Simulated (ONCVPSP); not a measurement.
# Gallium: generating and testing an ONCV potential

Aim: build the potential from the settings below, then test how well it stands in for the atom: other configurations, scattering, ghost states and the plane-wave cutoff that it needs.

The numbers are computed with ONCVPSP 4.0.1.1 (patched build) (PBE, scalar-relativistic, spin-unpolarised reference atom).

### Step 1. The design

The settings as typed:

- element: gallium (Ga, Z = 31)
- type: optimised norm-conserving Vanderbilt (ONCV)
- frozen core: [Ne]
- valence charge: 21
- reference configuration: 3s2 3p6 3d10 4s2 4p1
- partial waves: 3s+4s: rc 0.85 bohr, ncon 4, nbas 7, qcut 17.1 1/bohr, 2 projectors; 3p+4p: rc 1.40 bohr, ncon 3, nbas 8, qcut 11 1/bohr, 2 projectors; 3d: rc 1.10 bohr, ncon 4, nbas 9, qcut 16.6 1/bohr, 1 projector; f scattering state at 0.45 Ha: rc 1.25 bohr, ncon 4, nbas 7, qcut 9.8 1/bohr, 2 projectors, debl 3.9 Ha
- local potential: polynomial inside 0.70 bohr (lpopt 2, dvloc0 1 Ha)
- core correction: polynomial model core, fcfact 0.75

The outer shells as boxes (Hund's rule for the drawing; the calculation is spin-unpolarised):

```
[Ne] core
3s [↑↓]
3p [↑↓][↑↓][↑↓]
3d [↑↓][↑↓][↑↓][↑↓][↑↓]
4s [↑↓]
4p [↑ ][  ][  ]
```

The nodes and maxima of the atom's own shells, from an earlier all-electron run, set the scale for the radii.

All-electron outer shells of the reference configuration (PBE, scalar-relativistic, ld1.x):

```json
{"shell": "2s", "level (eV)": "-1262.33", "outermost node (bohr)": "0.07", "outermost maximum (bohr)": "0.18"}
{"shell": "2p", "level (eV)": "-1098.84", "outermost node (bohr)": "–", "outermost maximum (bohr)": "0.15"}
{"shell": "3s", "level (eV)": "-148.13", "outermost node (bohr)": "0.27", "outermost maximum (bohr)": "0.56"}
{"shell": "3p", "level (eV)": "-98.86", "outermost node (bohr)": "0.24", "outermost maximum (bohr)": "0.56"}
{"shell": "3d", "level (eV)": "-19.15", "outermost node (bohr)": "–", "outermost maximum (bohr)": "0.53"}
{"shell": "4s", "level (eV)": "-8.95", "outermost node (bohr)": "0.81", "outermost maximum (bohr)": "1.90"}
{"shell": "4p", "level (eV)": "-2.58", "outermost node (bohr)": "0.87", "outermost maximum (bohr)": "2.53"}
```

### Step 2. Generation

Ga.dat reads:

```
# ATOM AND REFERENCE CONFIGURATION
# atsym  z   nc   nv     iexc    psfile
  Ga 31.00    3    5        4      upf
#
#   n    l    f
    1    0    2.00
    2    0    2.00
    2    1    6.00
    3    0    2.00
    3    1    6.00
    3    2   10.00
    4    0    2.00
    4    1    1.00
#
# PSEUDOPOTENTIAL AND OPTIMIZATION
# lmax
    3
#
#   l,   rc,      ep,       ncon, nbas, qcut
    0    0.85    0.00    4    7   17.10
    1    1.40    0.00    3    8   11.00
    2    1.10    0.00    4    9   16.60
    3    1.25    0.45    4    7    9.80
#
# LOCAL POTENTIAL
# lloc, lpopt,  rc(5),   dvloc0
    4    2    0.70    1.00
#
# VANDERBILT-KLEINMAN-BYLANDER PROJECTORs
# l, nproj, debl
    0    2    0.40
    1    2    1.70
    2    1    3.50
    3    2    3.90
#
# MODEL CORE CHARGE
# icmod, fcfact, rcfact
    1    0.75    0.00
#
# LOG DERIVATIVE ANALYSIS
# epsh1, epsh2, depsh
   -7.00    5.00    0.04
#
# OUTPUT GRID
# rlmax, drl
    6.00    0.01
#
# TEST CONFIGURATIONS
# ncnf
    4
# nvcnf
#   n    l    f
    5
    3    0    2.00
    3    1    6.00
    3    2   10.00
    4    0    2.00
    4    1    0.00
#
    5
    3    0    2.00
    3    1    6.00
    3    2   10.00
    4    0    1.00
    4    1    0.00
#
    5
    3    0    2.00
    3    1    6.00
    3    2   10.00
    4    0    0.00
    4    1    0.00
#
    5
    3    0    1.00
    3    1    6.00
    3    2   10.00
    4    0    2.00
    4    1    1.00
#
```

Command:

```sh
$ oncvpsp.x < Ga.dat > Ga.out
```

Output in Ga.out (without the consistency checks and plot data):

```text
ONCVPSP  (Optimized Norm-Conservinng Vanderbilt PSeudopotential)
scalar-relativistic version 4.0.1.1, modified

#   n    l    f        energy (Ha)
    1    0    2.00    -3.7594425E+02
    2    0    2.00    -4.6389588E+01
    2    1    6.00    -4.0381495E+01
    3    0    2.00    -5.4435284E+00
    3    1    6.00    -3.6330117E+00
    3    2   10.00    -7.0391502E-01
    4    0    2.00    -3.2885947E-01
    4    1    1.00    -9.4783800E-02

Reference configufation results
  iterations    31
  all-electron total energy (Ha)   -1.94393780D+03

Begin loop to  construct optimized pseudo wave functions
and semi-local pseudopoentials for all angular momenta

Calculating optimized projector #   1

 for l=   0

    Fraction of norm inside rc  0.812213
    Optimizing pswf for qcut=  17.10 a_B^-1,  ecut= 146.16 Ha
    Residual kinetic energy error=  2.62D-07 Ha

    Energy error per electron        Cutoff
         Ha          eV             Ha
         0.01000     0.27211       73.56
         0.00100     0.02721       92.59
         0.00010     0.00272      108.63
         0.00001     0.00027      122.60

Calculating optimized projector #   2

 for l=   0

    Fraction of norm inside rc  0.030978
    Optimizing pswf for qcut=  17.10 a_B^-1,  ecut= 146.16 Ha
    Residual kinetic energy error=  1.27D-08 Ha

    Energy error per electron        Cutoff
         Ha          eV             Ha
         0.01000     0.27211       52.94
         0.00100     0.02721       76.73
         0.00010     0.00272       96.33
         0.00001     0.00027      112.62

Calculating optimized projector #   1

 for l=   1

    Fraction of norm inside rc  0.981271
    Optimizing pswf for qcut=  11.00 a_B^-1,  ecut=  60.55 Ha
    Residual kinetic energy error=  1.31D-07 Ha

    Energy error per electron        Cutoff
         Ha          eV             Ha
         0.01000     0.27211       34.07
         0.00100     0.02721       41.69
         0.00010     0.00272       47.65
         0.00001     0.00027       52.66

Calculating optimized projector #   2

 for l=   1

    Fraction of norm inside rc  0.038403
    Optimizing pswf for qcut=  11.00 a_B^-1,  ecut=  60.55 Ha
    Residual kinetic energy error=  3.67D-08 Ha

    Energy error per electron        Cutoff
         Ha          eV             Ha
         0.01000     0.27211       23.71
         0.00100     0.02721       33.70
         0.00010     0.00272       42.16
         0.00001     0.00027       48.84

Calculating optimized projector #   1

 for l=   2

    Fraction of norm inside rc  0.796176
    Optimizing pswf for qcut=  16.60 a_B^-1,  ecut= 137.79 Ha
    Residual kinetic energy error=  6.48D-08 Ha

    Energy error per electron        Cutoff
         Ha          eV             Ha
         0.01000     0.27211       82.03
         0.00100     0.02721       97.45
         0.00010     0.00272      109.78
         0.00001     0.00027      120.03

   Wellstate for l =  3  n =  4
     eigenvalue =   0.4500
     asymptotic potential =   0.9500
     half-point radius =  7.2084

   Wellstate for l =  3  n =  5
     eigenvalue =   4.3500
     asymptotic potential =   4.8500
     half-point radius =  2.5022

Calculating optimized projector #   1

 for l=   3

    Fraction of norm inside rc  0.000407
    Optimizing pswf for qcut=   9.82 a_B^-1,  ecut=  48.18 Ha
    Residual kinetic energy error=  7.64D-08 Ha

    Energy error per electron        Cutoff
         Ha          eV             Ha
         0.01000     0.27211        1.46
         0.00100     0.02721        3.62
         0.00010     0.00272       11.47
         0.00001     0.00027       24.97

Calculating optimized projector #   2

 for l=   3

    Fraction of norm inside rc  0.162217
    Optimizing pswf for qcut=   9.82 a_B^-1,  ecut=  48.18 Ha
    Residual kinetic energy error=  4.30D-04 Ha

    Energy error per electron        Cutoff
         Ha          eV             Ha
         0.01000     0.27211       31.58
         0.00100     0.02721       44.10
         0.00010     0.00272       60.08
         0.00001     0.00027      135.24

Construct Vanderbilt / Kleinmman-Bylander projectors

B matrix Hermiticity error, ll=   0
   1   2    8.1268E-04

  Orthonormal projector coefficients  2.9664E+01  4.3539E-01

B matrix Hermiticity error, ll=   1
   1   2    3.0619E-04

  Orthonormal projector coefficients -1.2068E+00 -6.3335E-01

B matrix Hermiticity error, ll=   3
   1   2    7.9193E-06

  Orthonormal projector coefficients -5.1466E+00 -1.4286E+00

Model core correction analysis
  based on d2Exc/dn_idn_j

d2excae - all-electron derivatives

   -4.523973D-02   -4.217780D-02   -3.238729D-02   -1.992544D-03
   -7.957931D-04
   -4.218772D-02   -4.078564D-02   -3.187255D-02   -2.051074D-03
   -7.968470D-04
   -3.247198D-02   -3.197328D-02   -2.960597D-02   -2.283770D-03
   -7.309148D-04
   -2.272794D-03   -2.465070D-03   -2.975187D-03   -1.110311D-03
   -2.476881D-04
   -8.985922D-04   -9.516028D-04   -1.009597D-03   -3.310314D-04
   -7.983793D-05

d2excps - pseudofunction derivatives with no core correction

   -4.492249D-02   -4.213678D-02   -3.632869D-02   -2.107167D-03
   -8.706815D-04
   -4.214661D-02   -4.033325D-02   -3.469871D-02   -2.071054D-03
   -8.007942D-04
   -3.641325D-02   -3.479935D-02   -3.123035D-02   -2.472324D-03
   -8.092699D-04
   -2.387299D-03   -2.484825D-03   -3.163820D-03   -1.105101D-03
   -2.482385D-04
   -9.734484D-04   -9.554835D-04   -1.088005D-03   -3.315468D-04
   -8.037048D-05

rms 2nd derivative error    1.415783E-03

Polynomial model core charge

d2excps - pseudofunction derivatives with core correction

   -4.342564D-02   -4.058639D-02   -3.550347D-02   -1.977061D-03
   -8.057619D-04
   -4.059623D-02   -3.872280D-02   -3.386639D-02   -1.937194D-03
   -7.335065D-04
   -3.558801D-02   -3.396700D-02   -3.076522D-02   -2.398707D-03
   -7.737935D-04
   -2.257187D-03   -2.350960D-03   -3.090202D-03   -1.094635D-03
   -2.429369D-04
   -9.085262D-04   -8.881934D-04   -1.052528D-03   -3.262452D-04
   -7.766819D-05

rms 2nd derivative error    1.286720E-03

Pseudoatom total energy -254.446017

Diagnostic tests using Vanderbilt-Kleinman-Bylander pseudopotentials
  1 or more projectors used as specified by nproj input data

   l    rcore       rmatch      e in        delta e   norm test  slope test

   0   0.8525842   0.8784705  -5.4435284   0.0001518   1.0002519   1.0003155
   0   0.8525842   0.8784705  -0.3288595   0.0000390   1.0004318   1.0001559

   1   1.4007791   1.4433098  -3.6330117  -0.0000099   1.0002971   1.0002784
   1   1.4007791   1.4433098  -0.0947838   0.0000032   1.0000321   1.0000335

   2   1.1026824   1.1361622  -0.7039150  -0.0000090   0.9999952   1.0000169

   3   1.2502821   1.2882434   0.4500000   0.0000554   1.0000641   1.0000641
   3   1.2502821   1.2882434   4.3500000   0.0001079   1.0002448   1.0002448

 Testing for bound ghosts
   n   l    E NL Schr. Eq   E Basis Diag.   E Cutoff

   1   0       -5.443377       -5.443229    259.71
   2   0       -0.328820        0.276607    259.71

   2   1       -3.633022       -3.633014    155.51
   3   1       -0.094781        0.039946    155.51

   3   2       -0.703924       -0.700896    283.56

 Testing for highly-localized positive-energy ghosts
       l    <radius>/rc     E Basis Diag.   E Cutoff

Test configuration 0

   n   l     f        eae           eps        diff
   1   0  2.0000 -375.94425129
   2   0  2.0000  -46.38958798
   2   1  6.0000  -40.38149478
   3   0  2.0000   -5.44352838   -5.44337657    1.52D-04
   3   1  6.0000   -3.63301169   -3.63302162   -9.93D-06
   3   2 10.0000   -0.70391502   -0.70392398   -8.96D-06
   4   0  2.0000   -0.32885947   -0.32882048    3.90D-05
   4   1  1.0000   -0.09478380   -0.09478056    3.24D-06

    Total energies and differences
      AE_ref= -1.94393780D+03  AE_tst= -1.94393780D+03  dif=  0.00D+00
      PS_ref= -2.54446017D+02  PS_tst= -2.54446017D+02  dif= -1.66D-11
      PSP excitation error=  1.66D-11

Test configuration 1

   n   l     f        eae           eps        diff
   1   0  2.0000 -376.25088414
   2   0  2.0000  -46.69347132
   2   1  6.0000  -40.68571976
   3   0  2.0000   -5.74784119   -5.74763348    2.08D-04
   3   1  6.0000   -3.93746457   -3.93744673    1.78D-05
   3   2 10.0000   -1.00775638   -1.00780511   -4.87D-05
   4   0  2.0000   -0.60019325   -0.60013871    5.45D-05

    Total energies and differences
      AE_ref= -1.94393780D+03  AE_tst= -1.94372876D+03  dif=  2.09D-01
      PS_ref= -2.54446017D+02  PS_tst= -2.54236962D+02  dif=  2.09D-01
      PSP excitation error= -1.84D-05

Test configuration 2

   n   l     f        eae           eps        diff
   1   0  2.0000 -376.70002363
   2   0  2.0000  -47.13262576
   2   1  6.0000  -41.12570041
   3   0  2.0000   -6.19075951   -6.19045516    3.04D-04
   3   1  6.0000   -4.38038008   -4.38048185   -1.02D-04
   3   2 10.0000   -1.44638641   -1.44671966   -3.33D-04
   4   0  1.0000   -0.95804225   -0.95793144    1.11D-04

    Total energies and differences
      AE_ref= -1.94393780D+03  AE_tst= -1.94295231D+03  dif=  9.85D-01
      PS_ref= -2.54446017D+02  PS_tst= -2.53460505D+02  dif=  9.86D-01
      PSP excitation error= -2.14D-05

Test configuration 3

psatom: WARNING lschvkbb convergence error n,l,iter=   3   1   4
ea(ii),et,emin,emax -1.031135E-01 -1.134248E-01 -1.134248E-01 -1.134248E-01
run_config: WARNING for fully non-local PS atom, stg. 1
 WARNING no output for configuration 4

Test configuration 4

   n   l     f        eae           eps        diff
   1   0  2.0000 -376.86322658
   2   0  2.0000  -47.19389776
   2   1  6.0000  -41.19529437
   3   0  1.0000   -6.17266956   -6.17932437   -6.65D-03
   3   1  6.0000   -4.35396744   -4.35501486   -1.05D-03
   3   2 10.0000   -1.39019395   -1.39400020   -3.81D-03
   4   0  2.0000   -0.71344741   -0.71344662    7.88D-07
   4   1  1.0000   -0.40965221   -0.40967261   -2.04D-05

    Total energies and differences
      AE_ref= -1.94393780D+03  AE_tst= -1.93814275D+03  dif=  5.80D+00
      PS_ref= -2.54446017D+02  PS_tst= -2.48646519D+02  dif=  5.80D+00
      PSP excitation error= -4.45D-03
```

It took 5.9 s on 1 thread of Neoverse-N1, shared host.

All-electron and pseudo partial waves u(r) = r·R(r), from the program's wave files:

```
r (bohr)    3s AE   3s PS   3d AE   3d PS
   0.070  -0.1082  0.0604  0.0646  0.0122
   0.140  -0.7329  0.1753  0.2807  0.0898
   0.210  -0.4836  0.3707  0.5448  0.2633
   0.280   0.1240  0.6321  0.7753  0.5152
   0.350   0.7019  0.9119  0.9421  0.7892
   0.420   1.1049  1.1522  1.0436  1.0202
   0.490   1.3198  1.3094  1.0898  1.1633
   0.560   1.3853  1.3685  1.0945  1.2091
   0.630   1.3484  1.3393  1.0706  1.1777
   0.700   1.2505  1.2477  1.0283  1.1031
   0.770   1.1222  1.1217  0.9753  1.0159
   0.840   0.9835  0.9833  0.9169  0.9336
   0.910   0.8471  0.8469  0.8565  0.8613
   0.980   0.7200  0.7198  0.7964  0.7971
   1.050   0.6057  0.6055  0.7380  0.7380
   1.120   0.5054  0.5053  0.6822  0.6822
   1.190   0.4190  0.4189  0.6294  0.6294
   1.260   0.3455  0.3454  0.5800  0.5800
   1.330   0.2836  0.2835  0.5339  0.5339
   1.400   0.2320  0.2320  0.4911  0.4911
   1.470   0.1892  0.1892  0.4516  0.4516
   1.540   0.1539  0.1538  0.4150  0.4150
   1.610   0.1249  0.1248  0.3814  0.3814
   1.680   0.1011  0.1011  0.3504  0.3504
   1.750   0.0818  0.0817  0.3219  0.3219
   1.820   0.0660  0.0660  0.2957  0.2958
```

Densities times 4π (e/bohr³); a dash where the program caps the true core:

```
r (bohr)  pseudo valence  true core  model core
   0.070           4.665          –        1194
   0.210           42.33      741.9       576.1
   0.350           100.9         61          61
   0.490           107.4      4.017       4.017
   0.630           69.57     0.2469      0.2469
   0.770            35.3    0.01504     0.01504
   0.910            16.9  0.0009352   0.0009352
   1.050           8.357  5.902e-05   5.902e-05
   1.190           4.418  3.757e-06   3.757e-06
   1.330           2.545  2.835e-07   2.835e-07
   1.470           1.595          0           0
   1.610           1.077          0           0
   1.750          0.7718          0           0
```

### Step 3. The configuration tests of the same run

1 test gave no usable energy difference (3s2 3p6 3d10 4s0 4p0).

The tests as a table, with energies relative to 3s2 3p6 3d10 4s2 4p1.

| valence configuration | charge | ΔE all-electron (eV) | error AE − PS (meV) |
| --- | --- | --- | --- |
| 3s2 3p6 3d10 4s2 4p0 | +1 | 5.688 | -0.5 |
| 3s2 3p6 3d10 4s1 4p0 | +2 | 26.817 | -0.6 |
| 3s1 3p6 3d10 4s2 4p1 | +1 | 157.691 | -121 |

### Step 4. Scattering by logarithmic derivatives

Taken from the files of the generation run. The phase is arctan(r·R′/R) of the radial function R, unwrapped, with energies in Ha. A pole is an energy at which the radial function vanishes at the test radius. The pseudo phase is shifted by a multiple of π to meet the all-electron one at the reference energy. Levels narrower than the energy grid can be missing from the poles. The last column is the largest difference on the grid between −0.5 and +0.5 Ha.

| channel | radius (bohr) | reference (Ha) | poles AE | poles PS | window around the reference with phases within 0.05 rad (Ha) | largest difference near zero (rad) |
| --- | --- | --- | --- | --- | --- | --- |
| s | 0.86 | -0.33 | -1.83 | -1.83 | the whole range | 0.000 |
| p | 1.42 | -0.09 | -3.42 | -3.42 | the whole range | 0.000 |
| d | 1.12 | -0.70 | 0.46 | 0.48 | below 2.8 | 0.005 |
| f | 1.27 | 0.45 | none | none | the whole range | 0.000 |

Phases (rad) along the scan:

```
E (Ha)    d AE    d PS    f AE    f PS
 -6.96   1.245   1.246   1.347   1.347
 -6.32   1.220   1.222   1.337   1.337
 -5.68   1.190   1.192   1.326   1.326
 -5.04   1.151   1.153   1.314   1.314
 -4.40   1.097   1.100   1.299   1.299
 -3.76   1.018   1.023   1.282   1.283
 -3.12   0.889   0.896   1.263   1.263
 -2.48   0.645   0.655   1.239   1.239
 -1.84   0.104   0.116   1.210   1.210
 -1.20  -0.729  -0.726   1.173   1.173
 -0.56  -1.238  -1.237   1.125   1.125
  0.08  -1.480  -1.477   1.061   1.061
  0.72  -1.624  -1.617   0.970   0.970
  1.36  -1.733  -1.720   0.831   0.831
  2.00  -1.836  -1.811   0.609   0.609
  2.64  -1.950  -1.907   0.246   0.246
  3.28  -2.101  -2.022  -0.253  -0.253
  3.92  -2.327  -2.178  -0.706  -0.706
  4.56  -2.696  -2.409  -1.004  -1.003
```

### Step 5. Plane-wave cutoff and ghosts

From the same output: the cutoffs (Ha) at which the residual kinetic energy of the hardest occupied pseudo-wave falls to 1 and 0.1 mHa per electron are 97 Ha and 110 Ha.

The program's own ghost test: no bound ghost flagged; no localised positive-energy state flagged.

Cutoff (Ha) at which the first wave of each channel reaches a given error (Ha per electron):

```
  error      s     p      d     f
1.0e-02   73.6  34.1   82.0   1.5
3.2e-03   83.7  38.1   90.1   2.1
1.0e-03   92.6  41.7   97.4   3.6
3.2e-04  101.0  44.9  103.9   6.5
1.0e-04  108.6  47.7  109.8  11.5
3.2e-05  115.6  50.5  115.0  18.0
1.0e-05  122.6  52.7  120.0  25.0
```

### Step 6. Results

| quantity | value |
| --- | --- |
| cutoffs for 1 and 0.1 mHa per electron, occupied waves | 97 Ha and 110 Ha |
| bound ghosts | none found |
| GHOST(+) flags | none at low energy |
| largest test error (AE − PS) | -121 meV, for 3s1 3p6 3d10 4s2 4p1 (1 test unsolved) |
| largest phase difference near zero energy, channels read | 0.005 rad |
| rms error of d²Exc/dn², without and with the model core | 1.42 and 1.29 mHa |

By total energies transferability is fair for so large an energy: the largest error is 121 meV on 157.7 eV, for 3s1 3p6 3d10 4s2 4p1. That test lies far up in energy; among those under 40 eV, nearer to bonding, the largest error is 0.6 meV. Of the tests 1 gave no usable energy difference, which is a warning in itself. It counts as very hard, with 97 Ha needed at the looser tolerance. No bound ghost shows below the valence levels. Near zero energy the phases of the channels with partial waves agree within 0.005 rad.
